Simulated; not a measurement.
# ScAlN2: what a guessed cell relaxes into, part 2 of 3

Where does this trial cell of ScAlN2 go when cell and atoms are let free?

DFT PBE, scalar-relativistic, plane waves, PAW.

### 4 Coarse relaxation

Input file input.yaml:

```yaml
crystal:
  lattice:
    - [0.0, 3.80710771, 3.80710771]
    - [3.80710771, 0.0, 3.80710771]
    - [3.80710771, 3.80710771, 0.0]
  atoms:
    - { symbol: Sc, position: [0.0, 0.0, 0.0] }
    - { symbol: Sc, position: [0.25, 0.25, 0.25] }
    - { symbol: Al, position: [0.75, 0.75, 0.75] }
    - { symbol: Al, position: [0.5, 0.5, 0.5] }
    - { symbol: "N", position: [0.125, 0.125, 0.125], spin: 1.0 }
    - { symbol: "N", position: [0.125, 0.125, 0.625], spin: 1.0 }
    - { symbol: "N", position: [0.125, 0.625, 0.125], spin: 1.0 }
    - { symbol: "N", position: [0.625, 0.125, 0.125], spin: 1.0 }
basis:
  ecutwfc: 420
kpoints:
  mp_grid: { grid: [4, 4, 4] }
hamiltonian:
  xc: pbe
scf:
  occupations: { method: gaussian, width: 0.1 }
  lower_state_search: "off"
output:
  forces: true
  stress: true
  eigenvalues: true
  populations: true
magnetization:
  spin_polarized: true
relax:
  adjacent_minimum: "off"
  f_tol: 0.04
  max_steps: 70
  cell: { stress_tol: 0.4 }
```

Launch:

```sh
$ dft run input.yaml --threads 1 --pin off --max-ram 2560MiB --backend cpu --events-out ev --progress --plain --runs-dir out
```

What it wrote:

```text
Warning: RAYON_NUM_THREADS=1 ignored (pool sized by the plan → 1); use --threads N
Engine: dft, aarch64-unknown-linux-gnu
Pseudopotentials: kind: paw
Pseudopotential: Sc, paw, valence charge 11, recommended cutoff 420 eV (normal), Sc.paw
Pseudopotential: Al, paw, valence charge 3, recommended cutoff 420 eV (normal), Al.paw
Pseudopotential: N, paw, valence charge 5, recommended cutoff 420 eV (normal), N.paw
Functional definition: PBE
  parameter kappa = 0.804
  parameter beta = 0.06672455060314922
  exchange = pbe_x(kappa = kappa, mu = beta*pi^2/3)
  correlation = pbe_c(beta = beta)
Crystal: 8 atoms, lattice volume = 110.361 Å³
Basis set: ecut = 420 eV, 2109 PW (Γ), exchange–correlation on 72×72×72 points (8 copies of the dense FFT grid, shifted against one another)
Bands: 34, of which v1, the nominal top of the filled ones, is band 24 counted from 1 (23 counted from 0)
Symmetry: 48 space group operations
Space group: Fd-3m (ITA 227), of the structure as read, at distance tolerance 4.8e-5 Å
Magnetic group: BNS 227.128 (UNI 1630), of the structure as read, at distance tolerance 4.8e-5 Å
k-points: 8 of 64
Non-local potential: Sc, projectors of the file, l = 0: 3, l = 1: 2, l = 2: 3, l = 3: 1
Non-local potential: Al, projectors of the file, l = 0: 2, l = 1: 2, l = 2: 1
Non-local potential: N, projectors of the file, l = 0: 2, l = 1: 2, l = 2: 1
PAW form: soft (Blöchl's): semilocal exchange-correlation on the pseudo side does not see the compensation charge
PAW one-centre angular grid: Sc, 590 points (default); XC on 64 Gauss nodes
PAW one-centre angular grid: Al, 110 points (default); XC on 64 Gauss nodes
PAW one-centre angular grid: N, 110 points (default); XC on 64 Gauss nodes
Initial density: superposition of atomic densities (chi_scale 0.1, normalization cell, long waves kept (reshape's long-wave potential 0.01 eV rms))
Starting moments: Σ|m| = 4 μB on 4 of 8 sites
Initial wavefunctions: pseudopotential atomic-orbital guess
Functional: x = pbe(κ = 0.804, μ = 0.2195149727645171), c = pbe(β = 0.06672455060314922)
SCF iter   1: F=—  HF=-6879.230917 eV  |F-HF|=—  |Δ(HF+E_count)|=         —  Δρ=1.23e-1 (↑6.68e-2 ↓1.23e-1)  dr2=8.78e1  dr2_m=1.39e0  M=0.304 μB ∫|m|=1.090 μB  β_m=0.30  ethr=3.10e-3  ⟨swp⟩=6.4  Hψ=2156  notcnv=0
preconditioner: auto → Kerker (q_TF=auto, 2.375 Å⁻¹)  [metal: Δε(μ)=0.099 eV  Ē_g=10.213 eV  σ=0.100 eV  W_gap=0.47  n_scr=26 (ndim 8)  ℏωp=20.0 eV  f_vac=0.000  D(μ)=2.78/eV (n_scr^D=14)]
spin=Collinear: Kerker preconditioning applied to the charge; magnetization (m = ρ↑ − ρ↓) channel mixes plain (no charge-response kernel on spin).
SCF iter   2: F=—  HF=-6867.146550 eV  |F-HF|=—  |Δ(HF+E_count)|=    1.21e1  Δρ=5.94e-2 (↑4.38e-2 ↓5.94e-2)  dr2=3.20e1  dr2_m=1.52e-1  M=1.762 μB ∫|m|=1.871 μB  β_m=0.30  ethr=3.10e-3  ⟨swp⟩=3.0  Hψ=1161  notcnv=0  defer=76
preconditioner: auto → Resta (q_TF=auto, 2.375 Å⁻¹)  ε∞=5.7  [insulator: Δε(μ)=0.135 eV  Ē_g=9.211 eV  σ=0.100 eV  W_gap=0.56  n_scr=26 (ndim 8)  ℏωp=20.0 eV  f_vac=0.000  D(μ)=4.40/eV (n_scr^D=26)  ε∞_Penn≈5.7]
spin=Collinear: Resta preconditioning applied to the charge; magnetization (m = ρ↑ − ρ↓) channel mixes plain (no charge-response kernel on spin).
SCF iter   3: F=—  HF=-6861.779946 eV  |F-HF|=—  |Δ(HF+E_count)|=    5.37e0  Δρ=2.53e-2 (↑2.12e-2 ↓2.53e-2)  dr2=9.08e-1  dr2_m=1.01e-1  M=2.298 μB ∫|m|=2.337 μB  β_m=0.30  ethr=3.10e-3  ⟨swp⟩=3.8  Hψ=1323  notcnv=0  defer=77
SCF iter   4: F=—  HF=-6861.573547 eV  |F-HF|=—  |Δ(HF+E_count)|=   2.06e-1  Δρ=1.47e-2 (↑9.56e-3 ↓1.47e-2)  dr2=3.10e-1  dr2_m=6.20e-2  M=2.418 μB ∫|m|=2.433 μB  β_m=1.00  ethr=1.89e-3  ⟨swp⟩=3.8  Hψ=1085  notcnv=0  defer=55
SCF iter   5: F=—  HF=-6861.551025 eV  |F-HF|=—  |Δ(HF+E_count)|=   2.25e-2  Δρ=7.46e-3 (↑5.64e-3 ↓7.46e-3)  dr2=8.08e-2  dr2_m=2.55e-2  M=2.653 μB ∫|m|=2.668 μB  β_m=1.00  ethr=6.46e-4  ⟨swp⟩=2.8  Hψ=927  notcnv=0  defer=57
SCF iter   6: F=—  HF=-6861.565736 eV  |F-HF|=—  |Δ(HF+E_count)|=   1.47e-2  Δρ=6.53e-3 (↑3.62e-3 ↓6.53e-3)  dr2=3.56e-2  dr2_m=1.68e-2  M=2.897 μB ∫|m|=2.915 μB  β_m=1.00  ethr=1.68e-4  ⟨swp⟩=2.1  Hψ=801  notcnv=0  defer=57
SCF iter   7: F=—  HF=-6861.575571 eV  |F-HF|=—  |Δ(HF+E_count)|=   9.83e-3  Δρ=3.03e-3 (↑2.47e-3 ↓3.03e-3)  dr2=5.97e-3  dr2_m=5.16e-3  M=3.041 μB ∫|m|=3.060 μB  β_m=1.00  ethr=7.42e-5  ⟨swp⟩=2.4  Hψ=807  notcnv=0  defer=53
SCF iter   8: F=—  HF=-6861.587792 eV  |F-HF|=—  |Δ(HF+E_count)|=   1.22e-2  Δρ=1.66e-3 (↑1.66e-3 ↓1.02e-3)  dr2=2.75e-3  dr2_m=1.50e-3  M=3.115 μB ∫|m|=3.136 μB  β_m=1.00  ethr=1.24e-5  ⟨swp⟩=2.5  Hψ=857  notcnv=0  defer=51
SCF iter   9: F=—  HF=-6861.596283 eV  |F-HF|=—  |Δ(HF+E_count)|=   8.49e-3  Δρ=8.99e-4 (↑8.99e-4 ↓7.88e-4)  dr2=3.66e-5  dr2_m=6.98e-4  M=3.159 μB ∫|m|=3.184 μB  β_m=0.30  ethr=5.72e-6  ⟨swp⟩=2.6  Hψ=855  notcnv=0  defer=51
Mixer restart at iter 9: flushing history
spin-set hold released at iteration 9 (site moments contracting): the magnetisation degrees of freedom join the quasi-Newton model from the next iteration; the mixer history was flushed
SCF iter  10: F=—  HF=-6861.602628 eV  |F-HF|=—  |Δ(HF+E_count)|=   6.34e-3  Δρ=9.21e-4 (↑8.98e-4 ↓9.21e-4)  dr2=4.32e-5  dr2_m=8.27e-4  M=3.180 μB ∫|m|=3.206 μB  β_m=0.64  ethr=7.62e-8  ⟨swp⟩=2.0  Hψ=884  notcnv=0  defer=51
SCF iter  11: F=—  HF=-6861.610630 eV  |F-HF|=—  |Δ(HF+E_count)|=   8.00e-3  Δρ=9.34e-4 (↑6.59e-4 ↓9.34e-4)  dr2=1.25e-4  dr2_m=6.10e-4  M=3.268 μB ∫|m|=3.300 μB  β_m=0.82  ethr=7.62e-8  ⟨swp⟩=3.0  Hψ=1098  notcnv=0  defer=51
SCF iter  12: F=—  HF=-6861.611413 eV  |F-HF|=—  |Δ(HF+E_count)|=   7.84e-4  Δρ=7.26e-4 (↑7.26e-4 ↓5.36e-4)  dr2=5.03e-4  dr2_m=2.78e-4  M=3.332 μB ∫|m|=3.366 μB  β_m=0.81  ethr=7.62e-8  ⟨swp⟩=2.6  Hψ=987  notcnv=0  defer=51
SCF iter  13: F=—  HF=-6861.611603 eV  |F-HF|=—  |Δ(HF+E_count)|=   1.90e-4  Δρ=2.20e-4 (↑1.71e-4 ↓2.20e-4)  dr2=3.32e-6  dr2_m=3.85e-5  M=3.391 μB ∫|m|=3.429 μB  β_m=0.90  ethr=7.62e-8  ⟨swp⟩=3.1  Hψ=1043  notcnv=0  defer=51
SCF iter  14: F=—  HF=-6861.611875 eV  |F-HF|=—  |Δ(HF+E_count)|=   2.72e-4  Δρ=1.23e-4 (↑1.23e-4 ↓1.04e-4)  dr2=9.09e-7  dr2_m=1.28e-5  M=3.417 μB ∫|m|=3.457 μB  β_m=0.95  ethr=6.92e-9  ⟨swp⟩=3.0  Hψ=1026  notcnv=0  defer=51
SCF iter  15: F=—  HF=-6861.611900 eV  |F-HF|=—  |Δ(HF+E_count)|=   2.48e-5  Δρ=3.01e-5 (↑1.62e-5 ↓3.01e-5)  dr2=1.66e-6  dr2_m=2.22e-7  M=3.445 μB ∫|m|=3.486 μB  β_m=0.85  ethr=1.89e-9  ⟨swp⟩=3.1  Hψ=1086  notcnv=0  defer=51
iter 16 did not close the SCF: its close was put off for a magnetic moment that had not settled (scf_convergence_deferred on its scf_iter line)
SCF iter  16: F=-6861.611900 eV  HF=-6861.611900 eV  |F-HF|=2.57e-8  |Δ(HF+E_count)|=   2.08e-7  Δρ=7.98e-6 (↑7.26e-6 ↓7.98e-6)  dr2=3.07e-8  dr2_m=5.27e-8  M=3.448 μB ∫|m|=3.490 μB  β_m=0.93  ethr=2.08e-10  ⟨swp⟩=11.8  Hψ=3442  notcnv=0
iter 17 did not close the SCF: its close was put off until two iterations running show no level that it waits for move by more than its bar (scf_convergence_deferred on its scf_iter line)
SCF iter  17: F=-6861.611900 eV  HF=-6861.611900 eV  |F-HF|=2.54e-9  |Δ(HF+E_count)|=   5.49e-8  Δρ=2.49e-6 (↑1.45e-6 ↓2.49e-6)  dr2=5.92e-9  dr2_m=2.79e-9  M=3.449 μB ∫|m|=3.490 μB  β_m=0.94  ethr=6.40e-11  ⟨swp⟩=1.9  Hψ=1634  notcnv=0
SCF iter  18: F=-6861.611900 eV  HF=-6861.611900 eV  |F-HF|=1.55e-11  |Δ(HF+E_count)|=   3.87e-9  Δρ=3.37e-7 (↑3.29e-7 ↓3.37e-7)  dr2=1.21e-10  dr2_m=9.22e-11  M=3.448 μB ∫|m|=3.490 μB  ethr=1.23e-11  ⟨swp⟩=1.1  Hψ=1458  notcnv=0
SCF 1 converged in 18 iterations: F = -6861.611900 eV  dr2 = 1.21e-10
relax step   1: F+E_penalty+E_count = -6861.61189989 eV  Δ(F+E_penalty+E_count) = +0.000e0 eV  max|allowed force component| = 3.469e-17 eV/Å  Δτ_max = 0.0000 Å  P = +67.474 GPa  Ω = 110.361 Å³  (18 SCF iters, dr2 threshold 1.00e-7 eV, accepted)
[... from here on, the SCF cycles and remarks between the steps are left out ...]
relax step   2: F+E_penalty+E_count = -6867.29538605 eV  Δ(F+E_penalty+E_count) = -5.683e0 eV  max|allowed force component| = 9.136e-17 eV/Å  Δτ_max = 0.0000 Å  P = +42.628 GPa  Ω = 127.301 Å³  energy of the carried Pulay correction = -3.245e-2 eV  (10 SCF iters, dr2 threshold 8.00e-7 eV, accepted)
relax step   3: F+E_penalty+E_count = -6871.06502879 eV  Δ(F+E_penalty+E_count) = -3.770e0 eV  max|allowed force component| = 1.979e-17 eV/Å  Δτ_max = 0.0000 Å  P = +23.623 GPa  Ω = 145.891 Å³  energy of the carried Pulay correction = -6.316e-2 eV  (10 SCF iters, dr2 threshold 8.00e-7 eV, accepted)
relax step   4: F+E_penalty+E_count = -6873.04728141 eV  Δ(F+E_penalty+E_count) = -1.982e0 eV  max|allowed force component| = 2.456e-17 eV/Å  Δτ_max = 0.0000 Å  P = +9.070 GPa  Ω = 166.209 Å³  energy of the carried Pulay correction = -9.211e-2 eV  (10 SCF iters, dr2 threshold 8.00e-7 eV, accepted)
relax step   5: F+E_penalty+E_count = -6873.50023415 eV  Δ(F+E_penalty+E_count) = -4.530e-1 eV  max|allowed force component| = 1.706e-17 eV/Å  Δτ_max = 0.0000 Å  P = +0.919 GPa  Ω = 181.963 Å³  energy of the carried Pulay correction = -1.119e-1 eV  (10 SCF iters, dr2 threshold 8.00e-7 eV, accepted)
relax step   6: F+E_penalty+E_count = -6873.50355460 eV  Δ(F+E_penalty+E_count) = -3.320e-3 eV  max|allowed force component| = 9.396e-18 eV/Å  Δτ_max = 0.0000 Å  P = -0.031 GPa  Ω = 184.062 Å³  energy of the carried Pulay correction = -1.144e-1 eV  (7 SCF iters, dr2 threshold 8.00e-7 eV, accepted)
relax step   7: F+E_penalty+E_count = -6874.67595042 eV  Δ(F+E_penalty+E_count) = -1.172e0 eV  max|allowed force component| = 1.113e-17 eV/Å  Δτ_max = 0.0000 Å  P = +5.870 GPa  Ω = 184.062 Å³  stress off target by 5.87e0 GPa  SCF on the basis re-selected at this cell (its energy is not comparable with the rows above)  (8 SCF iters)
relax step   8: F+E_penalty+E_count = -6874.98546601 eV  Δ(F+E_penalty+E_count) = -3.095e-1 eV  max|allowed force component| = 9.686e-18 eV/Å  Δτ_max = 0.0000 Å  P = +2.081 GPa  Ω = 197.755 Å³  energy of the carried Pulay correction = -2.269e-2 eV  (10 SCF iters, dr2 threshold 8.00e-7 eV, accepted)
relax step   9: F+E_penalty+E_count = -6875.00550786 eV  Δ(F+E_penalty+E_count) = -2.004e-2 eV  max|allowed force component| = 1.850e-17 eV/Å  Δτ_max = 0.0000 Å  P = -0.691 GPa  Ω = 209.877 Å³  energy of the carried Pulay correction = -5.337e-2 eV  (8 SCF iters, dr2 threshold 8.00e-7 eV, accepted)
relax step  10: F+E_penalty+E_count = -6875.02102405 eV  Δ(F+E_penalty+E_count) = -1.552e-2 eV  max|allowed force component| = 1.923e-17 eV/Å  Δτ_max = 0.0000 Å  P = +0.015 GPa  Ω = 206.720 Å³  energy of the carried Pulay correction = -4.450e-2 eV  (6 SCF iters, dr2 threshold 8.00e-7 eV, accepted)
relax step  11: F+E_penalty+E_count = -6875.06860541 eV  Δ(F+E_penalty+E_count) = -4.758e-2 eV  max|allowed force component| = 1.359e-17 eV/Å  Δτ_max = 0.0000 Å  P = +0.062 GPa  Ω = 206.720 Å³  stress off target by 6.15e-2 GPa  SCF on the basis re-selected at this cell (its energy is not comparable with the rows above)  (6 SCF iters)
basis re-selected at this cell: Δ(F+E_penalty+E_count) = -4.758e-2 eV, ΔP = +0.046 GPa vs the last step (what re-selecting the basis moved, of the pressure what is left beyond the Pulay correction that the steps carried, after the strain that the cell walked since its last selection, with what the two solves' SCF thresholds leave and, on support functions, any second-order correction that the steps lacked; it is no measure of the basis error at this ecutwfc). This SCF's stress stands 6.15e-2 GPa from its target on what of the cell is left free (relax.cell.stress_tol is 4.00e-1 GPa) and its largest allowed force component is 1.36e-17 eV/Å (relax.f_tol is 4.00e-2 eV/Å): within both
SCF converged after 6 iterations
Magnetization: 3.9993 μB (25.9996 up, 22.0004 down)
Absolute magnetization: 4.8443 μB (∫|ρ↑−ρ↓|, with the PAW one-centre terms)
Spin contamination: 0.2073 ħ² per cell (⟨S²⟩ above its minimum at these occupations)
Per-site moments (μB) at R_I (Å): [(-0.0179305981722767, 0.8382532127888691), (-0.017930598172277188, 0.8382532127888694), (-0.1164508719438023, 1.6051326981758105), (-0.1164508719438037, 1.6051326981758105), (0.802550230417919, 0.8382532127888694), (0.8025502304179184, 0.8382532127888691), (0.8025502304179192, 0.8382532127888691), (0.8025502304179185, 0.8382532127888691)]
Free energy (F): -6875.068605 eV
Harris-Foulkes:  -6875.068605 eV  (|F-HF|=6.31e-10)
Internal energy: -6875.038363 eV  (E = F + TS)
E sigma→0 (E₀):  -6875.053484 eV
Entropy (-TS):   -0.030242 eV (-3.780 meV/atom)
Fermi energy:    1.745112 eV
--- Per-component energies (eV) ---
  E_band       = -525.582528
  E_kinetic    = 1060.595138
  E_local      = -4615.763606  (includes V_loc(G=0)·N_el)
  E_nonlocal   = 373.930383
  E_hartree    = 1785.079760
  E_xc         = -514.955631
  E_vxc        = -602.685214  (∫ρ·V_xc dr)
  E_paw        = -3350.996552  (= ΣΔE_a)
  E_vpaw       = -311.815705  (= ΣTr[D̂ρ^β])
  E_aug_tail   = 0.000375  (compensation charges beyond the density's cutoff)
  E_ewald      = -1612.928230
  E_smearing   = -0.030242  (= −TS)
  E_closure    = 0.000000  (closes the sum)
  Σ components = -6875.068605   (vs F -6875.068605, Δ=0.00e0)
--- Forces (eV/Å), atoms counted from 1 ---
  atom   1  Sc     0.00000000     0.00000000     0.00000000
  atom   2  Sc    -0.00000000    -0.00000000    -0.00000000
  atom   3  Al     0.00000000     0.00000000     0.00000000
  atom   4  Al    -0.00000000    -0.00000000    -0.00000000
  atom   5  N     -0.00000000     0.00000000    -0.00000000
  atom   6  N     -0.00000000    -0.00000000     0.00000000
  atom   7  N      0.00000000     0.00000000     0.00000000
  atom   8  N      0.00000000    -0.00000000    -0.00000000
  max |Σ_I F_I| component: 9.25e-18 eV/Å
--- Stress (GPa, compression-positive) ---
        0.061528      -0.000000      -0.000000
       -0.000000       0.061528       0.000000
       -0.000000       0.000000       0.061528
  P = ⅓ Tr σ = 0.0615 GPa (0.615 kbar)
--- Band table (eV; the first three rows and the last of 16) ---
  k-point 0 ↑: bands = ["-44.5975", "-44.5934", "-23.4387", "-23.4387", "-23.4387", "-23.3696", "-23.3696", "-23.3696", "-10.6403", "-9.9910", "-9.9910", "-9.9910", "-2.2084", "-0.6722", "-0.2317", "-0.2317", "-0.0668", "-0.0668", "-0.0668", "0.2106", "0.8886", "0.8886", "0.8886", "1.5339", "1.5339", "1.5339", "3.1694", "3.1694", "3.1694", "5.2259", "5.2259", "5.2259", "6.6191", "6.6191"]
[... 3 lines left out ...]
--- Relaxed structure (9 steps of the walk, 9 accepted, 2 SCFs on fresh bases) ---
  F+E_penalty+E_count = -6875.06860541 eV   max|allowed force component| = 1.359e-17 eV/Å   (the final SCF, on the basis selected at the relaxed cell)
  cell:  # Å, volume = 206.7197 Å³
    - [-7.006138151046692e-34, 4.693000902329429, 4.693000902329429]
    - [4.693000902329429, 5.732309595160181e-35, 4.693000902329429]
    - [4.693000902329429, 4.693000902329429, 8.598440305511311e-34]
  atoms:
    - { symbol: Sc, position: [5.897014847165889e-35, 1.936464342502048e-34, 3.5778952578159503e-35] }
    - { symbol: Sc, position: [0.25, 0.25, 0.25] }
    - { symbol: Al, position: [0.75, 0.75, 0.75] }
    - { symbol: Al, position: [0.5, 0.5, 0.5] }
    - { symbol: N, position: [0.125, 0.125, 0.125] }
    - { symbol: N, position: [0.125, 0.125, 0.625] }
    - { symbol: N, position: [0.125, 0.625, 0.125] }
    - { symbol: N, position: [0.625, 0.125, 0.125] }
--- Löwdin populations: 8 sites ---
  site symbol       q [e]    m [muB]
     0     Sc     10.1134    -0.0401
     1     Sc     10.1134    -0.0401
     2     Al      2.6622    -0.2456
     3     Al      2.6622    -0.2456
     4      N      5.5808     1.1406
     5      N      5.5808     1.1406
     6      N      5.5808     1.1406
     7      N      5.5808     1.1406
  spilling = 0.002621 (of n_electrons = 48.000000)
```

It took 63 s on 1 thread of Arm Neoverse V2, shared host; peak memory 0.5 GiB.

Step by step:

```csv
step,E - E(step 1) (eV/cell),largest force component (eV/Å),pressure (GPa),volume (Å³)
1,0.0000,0.0000,67.47,110.36
2,-5.6835,0.0000,42.63,127.30
3,-9.4531,0.0000,23.62,145.89
4,-11.4354,0.0000,9.07,166.21
5,-11.8883,0.0000,0.92,181.96
6,-11.8917,0.0000,-0.03,184.06
7,-13.0640,0.0000,5.87,184.06
8,-13.3736,0.0000,2.08,197.75
9,-13.3936,0.0000,-0.69,209.88
10,-13.4091,0.0000,0.02,206.72
11,-13.4567,0.0000,0.06,206.72
```

Step 1 is the start. Steps 7, 11 each repeat the geometry before them on a plane-wave basis chosen anew, so the energy can jump there without any move.

Lengths and angles in the start's conventional setting:

|  | before | after | change |
| --- | --- | --- | --- |
| a (Å) | 7.614 | 9.386 | +23.3 % |
| b (Å) | 7.614 | 9.386 | +23.3 % |
| c (Å) | 7.614 | 9.386 | +23.3 % |
| volume (Å³/atom) | 13.80 | 25.84 | +87.3 % |
| shortest distance (Å) | 1.649 | 2.032 | +23.3 % |
| space group (0.01 Å) | Fd-3m | Fd-3m | same |

Forces and stress were held to the start's 48 operations: a distortion of lower symmetry was not tested.

By site:

| atom | moment in the atom's sphere (μB) | Löwdin electrons |
| --- | --- | --- |
| Sc1 | -0.02 | 10.11 |
| Sc2 | -0.02 | 10.11 |
| Al3 | -0.12 | 2.66 |
| Al4 | -0.12 | 2.66 |
| N5 | 0.80 | 5.58 |
| N6 | 0.80 | 5.58 |
| N7 | 0.80 | 5.58 |
| N8 | 0.80 | 5.58 |

### 5 Relaxation on the finer mesh

The end of the coarse run is made exact in the group found at a tolerance of 0.06 Å and reduced to its primitive cell.

Input file input.yaml:

```yaml
crystal:
  lattice:
    - [0.0, 4.6930009023, 4.6930009023]
    - [4.6930009023, 0.0, 4.6930009023]
    - [4.6930009023, 4.6930009023, 0.0]
  atoms:
    - { symbol: Sc, position: [0.5, 0.5, 0.5] }
    - { symbol: Sc, position: [0.75, 0.75, 0.75] }
    - { symbol: Al, position: [0.25, 0.25, 0.25] }
    - { symbol: Al, position: [0.0, 0.0, 0.0] }
    - { symbol: "N", position: [0.625, 0.625, 0.625], spin: 0.88 }
    - { symbol: "N", position: [0.625, 0.625, 0.125], spin: 0.88 }
    - { symbol: "N", position: [0.625, 0.125, 0.625], spin: 0.88 }
    - { symbol: "N", position: [0.125, 0.625, 0.625], spin: 0.88 }
basis:
  ecutwfc: 420
kpoints:
  mp_grid: { grid: [8, 8, 8] }
hamiltonian:
  xc: pbe
scf:
  occupations: { method: gaussian, width: 0.1 }
output:
  forces: true
  stress: true
  eigenvalues: true
  populations: true
magnetization:
  spin_polarized: true
relax:
  adjacent_minimum: "off"
  f_tol: 0.01
  max_steps: 80
  cell: { stress_tol: 0.05 }
```

Launch:

```sh
$ dft run input.yaml --threads 1 --pin off --max-ram 2560MiB --backend cpu --events-out ev --progress --plain --runs-dir out
```

What it wrote (excerpt; [...] marks lines left out):

```text
Warning: RAYON_NUM_THREADS=1 ignored (pool sized by the plan → 1); use --threads N
[...]
Pseudopotentials: kind: paw
Pseudopotential: Sc, paw, valence charge 11, recommended cutoff 420 eV (normal), Sc.paw
Pseudopotential: Al, paw, valence charge 3, recommended cutoff 420 eV (normal), Al.paw
Pseudopotential: N, paw, valence charge 5, recommended cutoff 420 eV (normal), N.paw
Functional definition: PBE
[...]
Crystal: 8 atoms, lattice volume = 206.720 Å³
[...]
    - { symbol: N, position: [0.625, 0.625, 0.125] }
    - { symbol: N, position: [0.625, 0.125, 0.625] }
    - { symbol: N, position: [0.125, 0.625, 0.625] }
--- Löwdin populations: 8 sites ---
  site symbol       q [e]    m [muB]
     0     Sc     10.1186    -0.0455
     1     Sc     10.1186    -0.0455
     2     Al      2.6555    -0.2337
     3     Al      2.6555    -0.2337
     4      N      5.5813     1.1374
     5      N      5.5813     1.1374
     6      N      5.5813     1.1374
     7      N      5.5813     1.1374
  spilling = 0.002636 (of n_electrons = 48.000000)
```

It took 55 s on 1 thread of Arm Neoverse V2, shared host; peak memory 0.66 GiB.

The steps of the relaxation:

```
step  energy from step 1 (eV/cell)  largest force component (eV/Å)  pressure (GPa)  volume (Å³)
   1                        0.0000                          0.0000            0.00       206.72
   2                        0.0000                          0.0000            0.00       206.72
```

Step 1 is the start. Step 2 repeats the geometry before it on a plane-wave basis chosen anew for that cell, so its energy need not be comparable with the rows above.

Lengths and angles in the start's conventional setting:

|  | before | after | change |
| --- | --- | --- | --- |
| a (Å) | 9.386 | 9.386 | 0.0 % |
| b (Å) | 9.386 | 9.386 | 0.0 % |
| c (Å) | 9.386 | 9.386 | 0.0 % |
| volume (Å³/atom) | 25.84 | 25.84 | 0.0 % |
| shortest distance (Å) | 2.032 | 2.032 | 0.0 % |
| space group (0.01 Å) | Fd-3m | Fd-3m | same |

The run keeps the 48 symmetry operations of the start, so it could not have lowered the symmetry.

Per atom:

| atom | moment in the atom's sphere (μB) | Löwdin electrons |
| --- | --- | --- |
| Sc1 | -0.02 | 10.12 |
| Sc2 | -0.02 | 10.12 |
| Al3 | -0.11 | 2.66 |
| Al4 | -0.11 | 2.66 |
| N5 | 0.80 | 5.58 |
| N6 | 0.80 | 5.58 |
| N7 | 0.80 | 5.58 |
| N8 | 0.80 | 5.58 |

(Continued in part 3 of 3.)
